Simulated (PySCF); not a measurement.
# C3H8O2Si: electronic excitations at several levels of theory

Aim: compute the electronic excitations of C3H8O2Si (`C[SiH2]OC(C)=O`) at several levels, and see how far they spread and what each costs.

Programs: PySCF 2.14.0, with density-fitted response routines of our own. Each step states its level of theory. These are calculated values for one molecule in the gas phase, unless marked as measured. Atoms count from 0, in the outputs and in this text.

### 1 Starting geometry

14 atoms, charge 0, multiplicity 1; geometry from: GFN2-xTB. The atoms were then displaced at random by about 0.01 Å, so the start is not that level's minimum.

Bonds of the start (Å): C0–Si1 1.87, Si1–O2 1.66, O2–C3 1.35, C3–C4 1.47, C3–O5 1.22, C0–H6 1.10, C0–H7 1.09, C0–H8 1.11, Si1–H9 1.45, Si1–H10 1.47, C4–H11 1.08, C4–H12 1.09, C4–H13 1.07.

### 2 Geometry optimisation at PBE0-D3(BJ)/def2-SVP

The job: settings as JSON, then the geometry in Å.

```
{"job": {"xc": "PBE0", "basis": "def2-SVP", "d3": "d3bj", "grid": 1, "shake": 0.01, "kind": "geom"}, "charge": 0, "multiplicity": 1}
C     -2.007210     0.938780     0.668160
Si    -1.344770    -0.756510     0.251020
O      0.309700    -0.727070     0.208880
C      1.093480    -0.038080    -0.655320
C      2.534750    -0.235680    -0.441620
O      0.572050     0.645720    -1.517280
H     -1.773720     1.676250    -0.118940
H     -1.598240     1.348680     1.591210
H     -3.109810     0.946330     0.787280
H     -1.831980    -1.248520    -1.020490
H     -1.484920    -1.721280     1.346330
H      2.789680    -1.277930    -0.569240
H      2.760080     0.047480     0.583590
H      3.083760     0.386750    -1.121330
```

Launch:

```sh
OMP_NUM_THREADS=1 python probes_run.py task.json out
```

This one command runs all jobs of the session in turn.

Standard output:

```text
step   0  E = -558.42448109  max force = 0.049045
step   1  E = -558.43132777  max force = 0.014305
step   2  E = -558.43101965  max force = 0.008346
step   3  E = -558.43192377  max force = 0.005285
step   4  E = -558.43199138  max force = 0.003521
step   5  E = -558.43205127  max force = 0.000642
step   6  E = -558.43205478  max force = 0.000273
optimisation converged
```

It took 45 s on 1 thread of Arm Neoverse V1, shared host; peak memory 0.49 GiB.

Relaxation path: (the energy doesn't fall at every step)

| step | energy from step 0 (eV) | largest force component (eV/Å) |
| --- | --- | --- |
| 0 | 0.0000 | 2.5220 |
| 1 | -0.1863 | 0.7356 |
| 2 | -0.1779 | 0.4292 |
| 3 | -0.2025 | 0.2718 |
| 4 | -0.2044 | 0.1811 |
| 5 | -0.2060 | 0.0330 |
| 6 | -0.2061 | 0.0140 |

Distances of close pairs at the start and the end, largest changes first:

| bond | before (Å) | after (Å) | change (Å) |
| --- | --- | --- | --- |
| Si1–O2 | 1.655 | 1.724 | +0.069 |
| Si1–H9 | 1.448 | 1.489 | +0.041 |
| C3–C4 | 1.470 | 1.498 | +0.028 |
| Si1–H10 | 1.466 | 1.489 | +0.023 |
| C4–H13 | 1.073 | 1.095 | +0.023 |
| C4–H11 | 1.081 | 1.100 | +0.019 |
| O2–C3 | 1.355 | 1.337 | -0.018 |
| C4–H12 | 1.087 | 1.100 | +0.013 |

The next job starts from the end point, and lists it.

| at the end point | value |
| --- | --- |
| point group (found at 0.08 Å tolerance) | C1 |
| rotational constants (GHz, main isotopes) | 5.908, 1.764, 1.560 |
| dipole moment (D) | 1.40 |

### 3 Ultraviolet spectrum: LDA/def2-SVPD

The job: settings as JSON, then the geometry in Å.

```
{"job": {"kind": "uv", "xc": "LDA", "basis": "def2-SVPD", "ip": true}, "charge": 0, "multiplicity": 1}
C     -1.998954     0.893904     0.721877
Si    -1.308673    -0.782953     0.298894
O      0.415612    -0.772330     0.290918
C      1.038721    -0.024661    -0.626269
C      2.531393    -0.122972    -0.538434
O      0.432387     0.645652    -1.425743
H     -1.740484     1.616067    -0.065428
H     -1.595887     1.251791     1.681513
H     -3.095717     0.840576     0.809465
H     -1.792585    -1.299038    -1.011265
H     -1.602879    -1.778142     1.367122
H      2.839812    -1.170761    -0.667308
H      2.863259     0.188557     0.462803
H      2.994699     0.506723    -1.305686
```

With the program's defaults for keys left out, this is: TDDFT LDA/def2-SVPD, vertical, gas phase, core orbitals frozen in the response.

Standard output:

```text
coarse grid: 12016 points
cycle   1  E = -555.2037700688  dE =  5.669e-01  |g| = 1.047e+00  |ddm| = 5.179e+00
cycle   2  E = -554.2869812353  dE =  9.168e-01  |g| = 2.315e+00  |ddm| = 5.312e+00
cycle   3  E = -555.3692734365  dE = -1.082e+00  |g| = 5.369e-01  |ddm| = 4.412e+00
cycle   4  E = -555.4260126346  dE = -5.674e-02  |g| = 1.522e-01  |ddm| = 6.233e-01
cycle   5  E = -555.4285317598  dE = -2.519e-03  |g| = 9.169e-02  |ddm| = 2.395e-01
cycle   6  E = -555.4303244597  dE = -1.793e-03  |g| = 1.185e-02  |ddm| = 1.020e-01
cycle   7  E = -555.4303642101  dE = -3.975e-05  |g| = 3.701e-03  |ddm| = 2.451e-02
cycle   8  E = -555.4303675465  dE = -3.336e-06  |g| = 1.036e-03  |ddm| = 5.372e-03
final grid: 110944 points
cycle   9  E = -555.5318162152  dE = -3.536e-05  |g| = 4.193e-03  |ddm| = 9.281e-02
cycle  10  E = -555.5318069019  dE =  9.313e-06  |g| = 7.658e-03  |ddm| = 1.285e-02
cycle  11  E = -555.5318193369  dE = -1.243e-05  |g| = 2.366e-03  |ddm| = 9.004e-03
cycle  12  E = -555.5318204160  dE = -1.079e-06  |g| = 3.049e-04  |ddm| = 2.684e-03
cycle  13  E = -555.5318204299  dE = -1.386e-08  |g| = 1.806e-04  |ddm| = 5.340e-04
cycle  14  E = -555.5318204362  dE = -6.303e-09  |g| = 2.507e-05  |ddm| = 2.153e-04
cycle  15  E = -555.5318204363  dE = -1.039e-10  |g| = 1.068e-05  |ddm| = 4.134e-05
converged SCF energy = -555.5318204363

Static polarisability (au): isotropic 74.029, principal 64.251 71.720 86.115

Singlet excitations
state   eV       nm        f      main configurations
  1   5.4713    226.6   0.00062   H->L 1.00
  2   6.2665    197.9   0.01769   H->L+1 0.93
  3   6.5293    189.9   0.01173   H-2->L 0.73, H-1->L 0.22
  4   6.6002    187.8   0.01712   H->L+2 0.43, H-1->L 0.32, H-2->L 0.15
  5   6.6316    187.0   0.05436   H->L+2 0.56, H-1->L 0.23, H-2->L 0.11
  6   7.1935    172.4   0.01152   H->L+3 0.90
  7   7.2821    170.3   0.00256   H-1->L+1 0.89
  8   7.2957    169.9   0.00216   H->L+4 0.86
  9   7.4653    166.1   0.00023   H-4->L 0.95
 10   7.5750    163.7   0.00451   H-2->L+1 0.80, H-1->L+2 0.12

Triplet excitations (Tamm-Dancoff, eV): 5.0496 5.9786 6.1534 6.4364
Vertical ionisation energy (delta-SCF) = 10.4228 eV
Vertical electron affinity (delta-SCF) = -1.6858 eV
```

It took 2.2 min on 1 thread of Arm Neoverse V1, shared host; peak memory 0.56 GiB.

The orbitals next to the gap, with their largest atomic shares:

| orbital | eV | atoms |
| --- | --- | --- |
| HOMO−3 | -8.52 | O5 31 %, C0 15 %, O2 14 % |
| HOMO−2 | -7.91 | Si1 31 %, H10 21 %, H9 15 % |
| HOMO−1 | -7.66 | O2 28 %, C0 20 %, Si1 16 % |
| HOMO | -6.67 | O5 68 %, O2 12 %, C4 8 % |
| LUMO | -1.42 | C3 37 %, O5 29 %, O2 13 % |
| LUMO+1 | -0.47 | Si1 32 %, O2 12 %, H9 11 % |
| LUMO+2 | -0.07 | Si1 24 %, C0 17 %, H7 7 % |

With each of the 10 states as a Gaussian band of 0.4 eV half-width at 1/e, the curve within the window shown has maxima at 188 nm (ε 3,800) L/(mol cm). Beyond the last state computed it falls off for lack of states. The curve at chosen wavelengths:

(nm, ε (L/mol/cm)): (157, 155), (161, 360), (165, 623), (169, 898), (173, 1262), (176, 1719), (180, 2594), (184, 3439), (188, 3764), (192, 3414), (196, 2637), (200, 1788), (204, 1092), (207, 712), (211, 378), (215, 192), (219, 99), (223, 56), (227, 37), (231, 27), (235, 21), (238, 16), (242, 11), (246, 8), (250, 5), (254, 3)

Further results of this job:

| property | computed |
| --- | --- |
| dipole moment (D) | 1.50 |
| polarisability (Å³) | 10.97 |
| HOMO–LUMO gap (eV) | 5.25 |
| −ε(HOMO) (eV) | 6.67 |

### 4 Excited states and response: PBE/def2-SVPD

Same as in step 3 but for these lines:

```diff
@@ -1,2 +1,2 @@
-{"job": {"kind": "uv", "xc": "LDA", "basis": "def2-SVPD", "ip": true}, "charge": 0, "multiplicity": 1}
+{"job": {"kind": "uv", "xc": "PBE", "basis": "def2-SVPD", "ip": true}, "charge": 0, "multiplicity": 1}
 C     -1.998954     0.893904     0.721877
```

Method: TDDFT PBE/def2-SVPD, vertical, gas phase, core orbitals frozen in the response.

Standard output:

```text
coarse grid: 12016 points
cycle   1  E = -558.0586174874  dE =  5.707e-01  |g| = 1.048e+00  |ddm| = 5.127e+00
cycle   2  E = -557.1558381862  dE =  9.028e-01  |g| = 2.298e+00  |ddm| = 5.413e+00
cycle   3  E = -558.2231357238  dE = -1.067e+00  |g| = 5.329e-01  |ddm| = 4.548e+00
cycle   4  E = -558.2793377525  dE = -5.620e-02  |g| = 1.518e-01  |ddm| = 6.291e-01
cycle   5  E = -558.2819884161  dE = -2.651e-03  |g| = 8.900e-02  |ddm| = 2.406e-01
cycle   6  E = -558.2837135186  dE = -1.725e-03  |g| = 1.139e-02  |ddm| = 1.017e-01
cycle   7  E = -558.2837505524  dE = -3.703e-05  |g| = 3.429e-03  |ddm| = 2.414e-02
cycle   8  E = -558.2837534437  dE = -2.891e-06  |g| = 9.764e-04  |ddm| = 5.201e-03
final grid: 110944 points
cycle   9  E = -558.3969727766  dE =  1.333e-05  |g| = 1.978e-02  |ddm| = 1.096e-01
cycle  10  E = -558.3966592974  dE =  3.135e-04  |g| = 4.433e-02  |ddm| = 6.473e-02
cycle  11  E = -558.3970426124  dE = -3.833e-04  |g| = 6.927e-03  |ddm| = 4.919e-02
cycle  12  E = -558.3970521801  dE = -9.568e-06  |g| = 1.165e-03  |ddm| = 7.468e-03
cycle  13  E = -558.3970524513  dE = -2.712e-07  |g| = 2.056e-04  |ddm| = 1.471e-03
cycle  14  E = -558.3970524619  dE = -1.052e-08  |g| = 5.115e-05  |ddm| = 3.731e-04
cycle  15  E = -558.3970524625  dE = -6.780e-10  |g| = 1.489e-05  |ddm| = 8.927e-05
converged SCF energy = -558.3970524625

Static polarisability (au): isotropic 72.837, principal 63.132 70.653 84.724

Singlet excitations
state   eV       nm        f      main configurations
  1   5.4926    225.7   0.00061   H->L 1.00
  2   6.2593    198.1   0.02569   H->L+1 0.96
  3   6.5050    190.6   0.00493   H->L+2 1.00
  4   6.6763    185.7   0.03788   H-1->L 0.60, H-2->L 0.26, H-3->L 0.08
  5   6.7978    182.4   0.02682   H-2->L 0.72, H-1->L 0.16
  6   7.1084    174.4   0.02008   H->L+3 0.72, H->L+4 0.23
  7   7.1840    172.6   0.00078   H->L+4 0.75, H->L+3 0.19
  8   7.3016    169.8   0.00073   H-1->L+1 0.98
  9   7.5409    164.4   0.00667   H-1->L+2 0.71, H-3->L 0.14, H-4->L 0.11
 10   7.5752    163.7   0.00094   H-4->L 0.86, H-1->L+2 0.12

Triplet excitations (Tamm-Dancoff, eV): 5.0070 5.9335 6.1413 6.4511
Vertical ionisation energy (delta-SCF) = 10.1735 eV
```

Run time: 91 s. Hardware: 1 thread of Arm Neoverse V1, shared host; peak memory 0.64 GiB.

This run: HOMO -6.48 eV, LUMO -1.18 eV; lowest singlet 5.49 eV.

### 5 Ultraviolet spectrum: B3LYP/def2-SVPD

Same as in step 4 but for these lines:

```diff
@@ -1,2 +1,2 @@
-{"job": {"kind": "uv", "xc": "PBE", "basis": "def2-SVPD", "ip": true}, "charge": 0, "multiplicity": 1}
+{"job": {"kind": "uv", "xc": "B3LYP", "basis": "def2-SVPD", "ip": true}, "charge": 0, "multiplicity": 1}
 C     -1.998954     0.893904     0.721877
```

With the program's defaults for keys left out, this is: TDDFT B3LYP/def2-SVPD, vertical, gas phase, core orbitals frozen in the response.

Standard output:

```text
coarse grid: 12016 points
cycle   1  E = -558.6010855977  dE =  6.143e-01  |g| = 9.985e-01  |ddm| = 5.091e+00
cycle   2  E = -558.1722059107  dE =  4.289e-01  |g| = 1.789e+00  |ddm| = 3.599e+00
cycle   3  E = -558.7785733950  dE = -6.064e-01  |g| = 3.054e-01  |ddm| = 2.657e+00
cycle   4  E = -558.7960139519  dE = -1.744e-02  |g| = 9.552e-02  |ddm| = 3.580e-01
cycle   5  E = -558.7973916910  dE = -1.378e-03  |g| = 3.680e-02  |ddm| = 1.188e-01
cycle   6  E = -558.7976934168  dE = -3.017e-04  |g| = 4.486e-03  |ddm| = 4.456e-02
cycle   7  E = -558.7976981308  dE = -4.714e-06  |g| = 1.256e-03  |ddm| = 7.536e-03
final grid: 110944 points
cycle   8  E = -558.8924044828  dE = -2.461e-05  |g| = 6.481e-03  |ddm| = 7.975e-02
cycle   9  E = -558.8923899231  dE =  1.456e-05  |g| = 1.068e-02  |ddm| = 1.840e-02
cycle  10  E = -558.8924134336  dE = -2.351e-05  |g| = 1.842e-03  |ddm| = 1.170e-02
cycle  11  E = -558.8924141073  dE = -6.737e-07  |g| = 2.624e-04  |ddm| = 2.005e-03
cycle  12  E = -558.8924141182  dE = -1.092e-08  |g| = 1.282e-04  |ddm| = 4.384e-04
cycle  13  E = -558.8924141213  dE = -3.085e-09  |g| = 2.490e-05  |ddm| = 1.452e-04
cycle  14  E = -558.8924141215  dE = -1.569e-10  |g| = 4.700e-06  |ddm| = 4.223e-05
converged SCF energy = -558.8924141215

Static polarisability (au): isotropic 69.972, principal 61.445 68.511 79.962

Singlet excitations
state   eV       nm        f      main configurations
  1   5.7492    215.7   0.00068   H->L 0.96
  2   7.2151    171.8   0.02590   H->L+1 0.94
  3   7.5051    165.2   0.06194   H-1->L 0.68, H->L+2 0.20
  4   7.5574    164.1   0.01383   H->L+2 0.74, H-1->L 0.16
  5   7.7082    160.8   0.01366   H-2->L 0.82, H-4->L 0.10
  6   7.9282    156.4   0.00267   H-1->L+1 0.86
  7   8.1385    152.3   0.03192   H->L+3 0.71, H->L+4 0.12
  8   8.1978    151.2   0.00246   H->L+4 0.69, H->L+3 0.21
  9   8.2568    150.2   0.00600   H-1->L+2 0.35, H-2->L+1 0.18, H-4->L 0.15
 10   8.2994    149.4   0.01014   H-1->L+2 0.40, H-2->L+1 0.38

Triplet excitations (Tamm-Dancoff, eV): 5.2532 6.1298 7.1054 7.4299
Vertical ionisation energy (delta-SCF) = 11.3430 eV
```

It took 2.8 min on 1 thread of Arm Neoverse V1, shared host; peak memory 0.82 GiB.

Key values: HOMO -7.91 eV, LUMO -0.35 eV; lowest singlet 5.75 eV.

### 6 TDDFT and polarisability: PBE0/def2-SVPD

Same as in step 5 but for these lines:

```diff
@@ -1,2 +1,2 @@
-{"job": {"kind": "uv", "xc": "B3LYP", "basis": "def2-SVPD", "ip": true}, "charge": 0, "multiplicity": 1}
+{"job": {"kind": "uv", "xc": "PBE0", "basis": "def2-SVPD", "ip": true}, "charge": 0, "multiplicity": 1}
 C     -1.998954     0.893904     0.721877
```

With the program's defaults for keys left out, this is: TDDFT PBE0/def2-SVPD, vertical, gas phase, core orbitals frozen in the response.

Standard output:

```text
coarse grid: 12016 points
cycle   1  E = -558.1929593014  dE =  6.083e-01  |g| = 9.104e-01  |ddm| = 4.834e+00
cycle   2  E = -557.8965761373  dE =  2.964e-01  |g| = 1.548e+00  |ddm| = 3.275e+00
cycle   3  E = -558.3447657285  dE = -4.482e-01  |g| = 2.513e-01  |ddm| = 2.390e+00
cycle   4  E = -558.3566290915  dE = -1.186e-02  |g| = 7.479e-02  |ddm| = 3.013e-01
cycle   5  E = -558.3575089699  dE = -8.799e-04  |g| = 2.645e-02  |ddm| = 9.603e-02
cycle   6  E = -558.3576666528  dE = -1.577e-04  |g| = 3.367e-03  |ddm| = 3.334e-02
cycle   7  E = -558.3576692009  dE = -2.548e-06  |g| = 9.151e-04  |ddm| = 5.508e-03
final grid: 110944 points
cycle   8  E = -558.4424020592  dE = -1.064e-05  |g| = 1.212e-02  |ddm| = 7.963e-02
cycle   9  E = -558.4423578189  dE =  4.424e-05  |g| = 1.947e-02  |ddm| = 3.429e-02
cycle  10  E = -558.4424308106  dE = -7.299e-05  |g| = 2.196e-03  |ddm| = 2.221e-02
cycle  11  E = -558.4424317699  dE = -9.593e-07  |g| = 3.644e-04  |ddm| = 2.486e-03
cycle  12  E = -558.4424317942  dE = -2.425e-08  |g| = 1.012e-04  |ddm| = 5.055e-04
cycle  13  E = -558.4424317964  dE = -2.236e-09  |g| = 2.003e-05  |ddm| = 1.634e-04
cycle  14  E = -558.4424317965  dE = -1.039e-10  |g| = 4.727e-06  |ddm| = 3.902e-05
converged SCF energy = -558.4424317965

Static polarisability (au): isotropic 69.369, principal 60.868 67.846 79.392

Singlet excitations
state   eV       nm        f      main configurations
  1   5.8183    213.1   0.00069   H->L 0.94
  2   7.4700    166.0   0.01921   H->L+1 0.88, H-1->L 0.10
  3   7.7327    160.3   0.09348   H-1->L 0.78, H->L+1 0.09
  4   7.8528    157.9   0.00068   H->L+2 0.83
  5   7.9010    156.9   0.01228   H-2->L 0.71, H-4->L 0.14
  6   8.1006    153.1   0.00516   H-1->L+1 0.81
  7   8.3847    147.9   0.00994   H-2->L+1 0.61, H-2->L+2 0.19, H-4->L 0.10
  8   8.4266    147.1   0.03408   H->L+3 0.48, H->L+4 0.22, H-3->L 0.13
  9   8.5196    145.5   0.00898   H-1->L+2 0.25, H-4->L 0.21, H->L+4 0.17
 10   8.5435    145.1   0.01054   H->L+4 0.35, H->L+3 0.34, H-1->L+2 0.17

Triplet excitations (Tamm-Dancoff, eV): 5.2815 6.1481 7.3482 7.5773
Vertical ionisation energy (delta-SCF) = 10.3297 eV
```

It took 2.5 min on 1 thread of Arm Neoverse V1, shared host; peak memory 0.82 GiB.

In short: HOMO -8.16 eV, LUMO -0.05 eV; lowest singlet 5.82 eV.

### 7 Excited states and response: BHandHLYP/def2-SVPD

Same as in step 6 but for these lines:

```diff
@@ -1,2 +1,2 @@
-{"job": {"kind": "uv", "xc": "PBE0", "basis": "def2-SVPD", "ip": true}, "charge": 0, "multiplicity": 1}
+{"job": {"kind": "uv", "xc": "BHandHLYP", "basis": "def2-SVPD", "ip": true}, "charge": 0, "multiplicity": 1}
 C     -1.998954     0.893904     0.721877
```

Level: TDDFT BHandHLYP/def2-SVPD, vertical, gas phase, core orbitals frozen in the response.

Standard output:

```text
coarse grid: 12016 points
cycle   1  E = -558.4971808518  dE =  6.875e-01  |g| = 8.812e-01  |ddm| = 4.764e+00
cycle   2  E = -558.4165239521  dE =  8.066e-02  |g| = 1.140e+00  |ddm| = 2.523e+00
cycle   3  E = -558.6500809827  dE = -2.336e-01  |g| = 1.314e-01  |ddm| = 1.632e+00
cycle   4  E = -558.6528820210  dE = -2.801e-03  |g| = 6.488e-02  |ddm| = 1.822e-01
cycle   5  E = -558.6536475891  dE = -7.656e-04  |g| = 1.241e-02  |ddm| = 8.175e-02
cycle   6  E = -558.6536848687  dE = -3.728e-05  |g| = 2.924e-03  |ddm| = 2.069e-02
cycle   7  E = -558.6536874636  dE = -2.595e-06  |g| = 8.164e-04  |ddm| = 6.492e-03
final grid: 110944 points
cycle   8  E = -558.7153697085  dE = -1.323e-05  |g| = 2.815e-03  |ddm| = 4.905e-02
cycle   9  E = -558.7153697425  dE = -3.399e-08  |g| = 3.032e-03  |ddm| = 7.892e-03
cycle  10  E = -558.7153716621  dE = -1.920e-06  |g| = 4.728e-04  |ddm| = 3.485e-03
cycle  11  E = -558.7153717051  dE = -4.298e-08  |g| = 1.671e-04  |ddm| = 7.063e-04
cycle  12  E = -558.7153717112  dE = -6.082e-09  |g| = 5.897e-05  |ddm| = 2.955e-04
cycle  13  E = -558.7153717120  dE = -7.938e-10  |g| = 1.515e-05  |ddm| = 7.695e-05
converged SCF energy = -558.7153717120

Static polarisability (au): isotropic 66.741, principal 59.262 65.828 75.133

Singlet excitations
state   eV       nm        f      main configurations
  1   6.1115    202.9   0.00074   H->L+2 0.38, H->L 0.31, H->L+1 0.19
  2   8.3810    147.9   0.00855   H->L+1 0.33, H->L 0.18, H-1->L 0.17
  3   8.4789    146.2   0.11298   H->L+1 0.28, H-1->L 0.26, H-1->L+1 0.22
  4   8.6681    143.0   0.00643   H-1->L+2 0.24, H-1->L+1 0.23, H-1->L+4 0.12
  5   8.7534    141.6   0.01453   H-2->L+1 0.22, H-2->L 0.18, H-4->L+2 0.10
  6   8.8969    139.4   0.00422   H-2->L+2 0.30, H-2->L+1 0.24, H-2->L+4 0.11
  7   9.0309    137.3   0.05267   H-1->L 0.31, H-1->L+2 0.14, H->L+2 0.10
  8   9.1586    135.4   0.01542   H->L+2 0.25, H->L 0.18, H-1->L+2 0.15
  9   9.3135    133.1   0.05314   H-2->L 0.59, H-2->L+4 0.09
 10   9.5348    130.0   0.08637   H-3->L 0.23, H-1->L+3 0.17, H-1->L+4 0.12

Triplet excitations (Tamm-Dancoff, eV): 5.6026 6.2748 8.1992 8.2460
Vertical ionisation energy (delta-SCF) = 10.3355 eV
```

It took 2.4 min on 1 thread of Arm Neoverse V1, shared host; peak memory 0.83 GiB.

This run: HOMO -9.81 eV, LUMO 0.97 eV; lowest singlet 6.11 eV.

### 8 TDDFT and polarisability: CAM-B3LYP/def2-SVPD

Same as in step 7 but for these lines:

```diff
@@ -1,2 +1,2 @@
-{"job": {"kind": "uv", "xc": "BHandHLYP", "basis": "def2-SVPD", "ip": true}, "charge": 0, "multiplicity": 1}
+{"job": {"kind": "uv", "xc": "CAM-B3LYP", "basis": "def2-SVPD", "ip": true}, "charge": 0, "multiplicity": 1}
 C     -1.998954     0.893904     0.721877
```

Level: TDDFT CAM-B3LYP/def2-SVPD, vertical, gas phase, core orbitals frozen in the response.

Standard output:

```text
coarse grid: 12016 points
cycle   1  E = -558.4783747890  dE =  6.984e-01  |g| = 9.572e-01  |ddm| = 4.926e+00
cycle   2  E = -558.3194285952  dE =  1.589e-01  |g| = 1.378e+00  |ddm| = 2.818e+00
cycle   3  E = -558.6549949198  dE = -3.356e-01  |g| = 1.589e-01  |ddm| = 1.844e+00
cycle   4  E = -558.6590683634  dE = -4.073e-03  |g| = 7.148e-02  |ddm| = 2.055e-01
cycle   5  E = -558.6599484254  dE = -8.801e-04  |g| = 1.606e-02  |ddm| = 8.494e-02
cycle   6  E = -558.6600065785  dE = -5.815e-05  |g| = 3.472e-03  |ddm| = 2.505e-02
cycle   7  E = -558.6600098348  dE = -3.256e-06  |g| = 8.317e-04  |ddm| = 7.585e-03
final grid: 110944 points
cycle   8  E = -558.7564779184  dE = -2.199e-05  |g| = 3.667e-03  |ddm| = 5.450e-02
cycle   9  E = -558.7564772574  dE =  6.610e-07  |g| = 4.317e-03  |ddm| = 1.008e-02
cycle  10  E = -558.7564809954  dE = -3.738e-06  |g| = 6.640e-04  |ddm| = 4.687e-03
cycle  11  E = -558.7564810751  dE = -7.970e-08  |g| = 1.960e-04  |ddm| = 9.318e-04
cycle  12  E = -558.7564810818  dE = -6.712e-09  |g| = 9.483e-05  |ddm| = 3.326e-04
cycle  13  E = -558.7564810836  dE = -1.779e-09  |g| = 1.426e-05  |ddm| = 1.028e-04
cycle  14  E = -558.7564810836  dE = -7.162e-11  |g| = 4.762e-06  |ddm| = 3.190e-05
converged SCF energy = -558.7564810836

Static polarisability (au): isotropic 68.848, principal 60.812 67.732 78.000

Singlet excitations
state   eV       nm        f      main configurations
  1   5.8549    211.8   0.00066   H->L 0.66, H->L+2 0.22
  2   7.8212    158.5   0.02087   H->L+1 0.78
  3   8.0461    154.1   0.10166   H-1->L 0.71
  4   8.2221    150.8   0.00298   H-2->L 0.39, H-4->L 0.27, H-4->L+2 0.08
  5   8.3308    148.8   0.00943   H-1->L+1 0.35, H-1->L+2 0.27, H-1->L+4 0.12
  6   8.5000    145.9   0.00028   H-2->L+2 0.23, H->L+2 0.23, H-2->L+1 0.13
  7   8.5918    144.3   0.01673   H->L+2 0.27, H-2->L+2 0.16, H-2->L+1 0.14
  8   8.7467    141.7   0.04359   H-1->L+2 0.36, H-1->L+1 0.21, H-1->L 0.09
  9   8.9502    138.5   0.03712   H-2->L 0.37, H-2->L+1 0.18, H-4->L 0.10
 10   9.1100    136.1   0.02190   H->L+4 0.31, H->L+3 0.30

Triplet excitations (Tamm-Dancoff, eV): 5.3512 6.2139 7.6872 7.8574
Vertical ionisation energy (delta-SCF) = 10.5434 eV
```

Run time: 2.6 min. Hardware: 1 thread of Arm Neoverse V1, shared host; peak memory 0.98 GiB.

In short: HOMO -9.66 eV, LUMO 1.03 eV; lowest singlet 5.85 eV.

[end of part 1 of 2]
